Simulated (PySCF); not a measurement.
# C₄H₁₃AlN₂: runs on many settings, part 3 of 3

PySCF 2.14.0. Atoms count from 0.

## Step 5: Shielding tensors: OLYP/pcSseg-1

What the job is given:

```
{"job": {"kind": "nmr", "xc": "OLYP", "basis": "pcSseg-1", "pop": false, "grid": 4}, "charge": 0, "multiplicity": 1}
C      2.810151     1.185060     1.341802
N      1.991942     0.371269     0.875206
Al     1.116079    -1.063470     0.259363
N     -0.674292    -0.188447    -0.252650
C     -0.435489     0.825101    -1.263470
C     -1.277758     0.389955     0.933633
C     -1.518802    -1.243234    -0.785435
H      3.499252     1.763678     0.712347
H      2.887946     1.404956     2.414776
H      0.576067    -2.091569     1.305093
H      1.516150    -1.608521    -1.149768
H      0.094158     0.367913    -2.098874
H     -1.368802     1.273129    -1.622290
H      0.202601     1.600369    -0.843216
H     -0.628016     1.175777     1.314549
H     -1.356472    -0.382644     1.698107
H     -2.270988     0.803985     0.727405
H     -1.016707    -1.702700    -1.636029
H     -2.496528    -0.862810    -1.100606
H     -1.655639    -2.007116    -0.021141
```

Method: GIAO OLYP/pcSseg-1 NMR shielding, non-relativistic, gas phase.

Standard output:

```text
coarse grid: 16152 points
cycle   1  E = -511.8476083166  dE =  3.865e-01  |g| = 6.682e-01  |ddm| = 3.804e+00
cycle   2  E = -511.4224110051  dE =  4.252e-01  |g| = 1.428e+00  |ddm| = 3.507e+00
cycle   3  E = -511.9413363301  dE = -5.189e-01  |g| = 3.148e-01  |ddm| = 2.992e+00
cycle   4  E = -511.9651630494  dE = -2.383e-02  |g| = 6.748e-02  |ddm| = 2.516e-01
cycle   5  E = -511.9662108622  dE = -1.048e-03  |g| = 1.859e-02  |ddm| = 8.882e-02
cycle   6  E = -511.9662993330  dE = -8.847e-05  |g| = 6.823e-03  |ddm| = 2.969e-02
cycle   7  E = -511.9663111752  dE = -1.184e-05  |g| = 1.899e-03  |ddm| = 8.539e-03
cycle   8  E = -511.9663119819  dE = -8.067e-07  |g| = 4.876e-04  |ddm| = 1.864e-03
final grid: 403080 points
cycle   9  E = -511.9918713120  dE = -1.120e-04  |g| = 1.394e-02  |ddm| = 4.578e-02
cycle  10  E = -511.9918348160  dE =  3.650e-05  |g| = 1.763e-02  |ddm| = 3.078e-02
cycle  11  E = -511.9919122527  dE = -7.744e-05  |g| = 2.435e-03  |ddm| = 1.880e-02
cycle  12  E = -511.9919128623  dE = -6.096e-07  |g| = 1.553e-03  |ddm| = 2.991e-03
cycle  13  E = -511.9919134040  dE = -5.418e-07  |g| = 1.718e-04  |ddm| = 1.314e-03
cycle  14  E = -511.9919134105  dE = -6.510e-09  |g| = 7.641e-05  |ddm| = 2.474e-04
cycle  15  E = -511.9919134116  dE = -1.063e-09  |g| = 2.716e-05  |ddm| = 6.499e-05
cycle  16  E = -511.9919134118  dE = -1.756e-10  |g| = 2.587e-06  |ddm| = 3.105e-05
converged SCF energy = -511.9919134118

GIAO shielding tensors (ppm)
atom      isotropic    diamagn.    paramagn.     s11        s22        s33       span
  0 C       19.302     252.146    -232.844    -60.325      3.255    114.977    175.302
  1 N     -218.097     332.871    -550.968   -770.520   -189.890    306.120   1076.640
  2 Al     438.532     798.817    -360.285    375.426    441.051    499.120    123.695
  3 N      219.902     321.459    -101.557    197.147    228.777    233.782     36.635
  4 C      136.838     249.020    -112.183    113.916    115.376    181.221     67.306
  5 C      136.848     248.831    -111.983    114.290    114.922    181.332     67.042
  6 C      137.981     247.299    -109.318    114.367    115.220    184.355     69.988
  7 H       21.367      29.281      -7.914     19.550     20.558     23.993      4.443
  8 H       21.368      29.007      -7.639     19.566     20.528     24.010      4.443
  9 H       27.266      32.263      -4.997     24.420     25.724     31.655      7.235
 10 H       27.276      32.270      -4.994     24.433     25.714     31.682      7.249
 11 H       28.747      31.915      -3.168     24.548     26.722     34.971     10.423
 12 H       29.828      31.235      -1.407     26.652     27.269     35.564      8.913
 13 H       29.066      32.872      -3.807     24.379     27.744     35.074     10.696
 14 H       29.102      32.749      -3.647     24.422     27.759     35.125     10.703
 15 H       28.743      31.771      -3.028     24.540     26.731     34.957     10.417
 16 H       29.822      31.105      -1.283     26.640     27.259     35.567      8.927
 17 H       28.641      30.711      -2.070     24.801     26.540     34.582      9.781
 18 H       29.792      29.943      -0.151     26.804     27.297     35.274      8.470
 19 H       28.675      30.677      -2.003     24.879     26.533     34.613      9.734
```

Wall time 3.7 min (1 thread, shared host).

In short: δ C0 164.0, C4 46.1, N1 485.1, N3 47.1, H7 10.38, H8 10.37 ppm (means over like atoms).

## Step 6: NMR shieldings: wB97X-D/6-31G

Same as in step 5 but for these lines:

```diff
@@ -1,2 +1,2 @@
-{"job": {"kind": "nmr", "xc": "OLYP", "basis": "pcSseg-1", "pop": false, "grid": 4}, "charge": 0, "multiplicity": 1}
+{"job": {"kind": "nmr", "xc": "wB97X-D", "basis": "6-31G", "pop": true, "scf": {"aux": "def2-qzvpp-jkfit"}}, "charge": 0, "multiplicity": 1}
 C      2.810151     1.185060     1.341802
```

Level: GIAO wB97X-D/6-31G NMR shielding, non-relativistic, gas phase.

Standard output:

```text
final grid: 148544 points
cycle   1  E = -511.8844192860  dE =  8.575e-01  |g| = 5.354e-01  |ddm| = 3.797e+00
cycle   2  E = -511.8505613632  dE =  3.386e-02  |g| = 7.037e-01  |ddm| = 1.168e+00
cycle   3  E = -511.9606753274  dE = -1.101e-01  |g| = 3.308e-02  |ddm| = 6.680e-01
cycle   4  E = -511.9610683332  dE = -3.930e-04  |g| = 2.199e-02  |ddm| = 6.285e-02
cycle   5  E = -511.9611817987  dE = -1.135e-04  |g| = 5.095e-03  |ddm| = 2.354e-02
cycle   6  E = -511.9611888047  dE = -7.006e-06  |g| = 1.881e-03  |ddm| = 7.866e-03
cycle   7  E = -511.9611898752  dE = -1.071e-06  |g| = 4.743e-04  |ddm| = 3.245e-03
cycle   8  E = -511.9611899638  dE = -8.857e-08  |g| = 8.294e-05  |ddm| = 1.216e-03
cycle   9  E = -511.9611899675  dE = -3.677e-09  |g| = 2.272e-05  |ddm| = 2.525e-04
cycle  10  E = -511.9611899678  dE = -3.091e-10  |g| = 8.891e-06  |ddm| = 6.471e-05
converged SCF energy = -511.9611899678

GIAO shielding tensors (ppm)
atom      isotropic    diamagn.    paramagn.     s11        s22        s33       span
  0 C       42.372     254.290    -211.918    -34.108     16.223    145.002    179.110
  1 N     -210.848     335.241    -546.089   -807.908   -161.211    336.575   1144.483
  2 Al     483.623     795.527    -311.904    422.517    491.765    536.587    114.069
  3 N      249.089     319.492     -70.403    228.337    256.651    262.277     33.940
  4 C      156.453     247.097     -90.643    134.402    135.779    199.180     64.778
  5 C      156.470     246.996     -90.526    134.154    135.962    199.294     65.140
  6 C      157.400     246.374     -88.974    134.655    135.565    201.981     67.326
  7 H       22.305      29.638      -7.334     19.661     22.323     24.930      5.269
  8 H       22.304      29.416      -7.111     19.626     22.316     24.971      5.345
  9 H       27.664      31.448      -3.784     24.273     26.010     32.709      8.436
 10 H       27.681      31.403      -3.722     24.297     26.005     32.740      8.443
 11 H       30.029      31.053      -1.025     25.438     27.808     36.839     11.402
 12 H       31.053      31.784      -0.731     27.320     28.569     37.270      9.950
 13 H       30.462      30.849      -0.387     25.051     29.147     37.186     12.135
 14 H       30.504      30.773      -0.269     25.113     29.170     37.228     12.115
 15 H       30.032      31.062      -1.030     25.439     27.827     36.831     11.393
 16 H       31.045      31.712      -0.667     27.308     28.555     37.271      9.963
 17 H       30.004      30.394      -0.390     25.652     27.795     36.566     10.915
 18 H       30.953      31.072      -0.119     27.358     28.488     37.012      9.653
 19 H       30.035      30.490      -0.456     25.721     27.788     36.595     10.873
```

Wall time 49 s (1 thread, shared host).

This run: δ C0 160.0, C4 45.6, N1 474.1, N3 14.2, H8 10.87, H7 10.87 ppm (means over like atoms).

## Step 7: Run by run: NMR shifts

Shifts (ppm) of some atoms, chosen among heavy atoms and hydrogens apart, means over like atoms, with basis size and wall time:

```csv
run,C0,C4,H7,H8,H9,N1,N3,functions,time
PW91/pcSseg-1,173.3,48.4,10.42,10.42,4.78,506.6,49.6,191,4.4 min
LDA/IGLO-II,184.9,50.3,10.58,10.58,5.68,541.4,50.7,245,3.1 min
OLYP/pcSseg-1,164.0,46.1,10.38,10.37,4.47,485.1,47.1,191,3.7 min
wB97X-D/6-31G,160.0,45.6,10.87,10.87,5.50,474.1,14.2,93,49 s
```

## Step 8: Results

The summary covers parts 1 to 3.

| quantity | value |
| --- | --- |
| 13C shifts against TMS (PW91/pcSseg-1, means over atoms taken as alike) | 173.3, 48.4 ppm |
| 1H shifts against TMS (PW91/pcSseg-1, means over atoms taken as alike) | 10.42, 10.42, 4.78, 2.62 ppm |
| 15N shifts against NH3 (PW91/pcSseg-1) | 506.6, 49.6 ppm |
| shieldings of Al (PW91/pcSseg-1) | Al2 416.4 ppm |
| surface potential, least and greatest | -1.29 V and 1.18 V |
| largest coupling of the table (PBE/3-21G) | 1J(Al,H) Al2–H9, 133.2 Hz |
| range of the shift of N1 | 474.1 to 541.4 ppm |

**Reading.** Single values in the summary come from the first run of each kind that ended normally (PW91/pcSseg-1; PBE/3-21G), which need not be the best level. At PW91/pcSseg-1: The widest tensor belongs to N1: span 1134 ppm, with a paramagnetic part of -572 ppm. At PW91/pcSseg-1, counted by nearest atom on the grid, the HOMO lies on N1 64 %; H7, H8 about 10 % each, the LUMO on C0 34 %; N1 29 %. In the run at PBE/3-21G, the largest coupling of the table is Al2–H9 (mean over like pairs), 133.2 Hz, of which the Fermi-contact term gives 134.5 Hz. Couplings across rotatable bonds belong to this one conformer; where others are populated, the observed values are averages. Among the atoms with a shift in every run: Across the 4 runs the shift of N1 moves most, between 474.1 (wB97X-D/6-31G) and 541.4 ppm (LDA/IGLO-II). Couplings from bases without tight functions are rough.
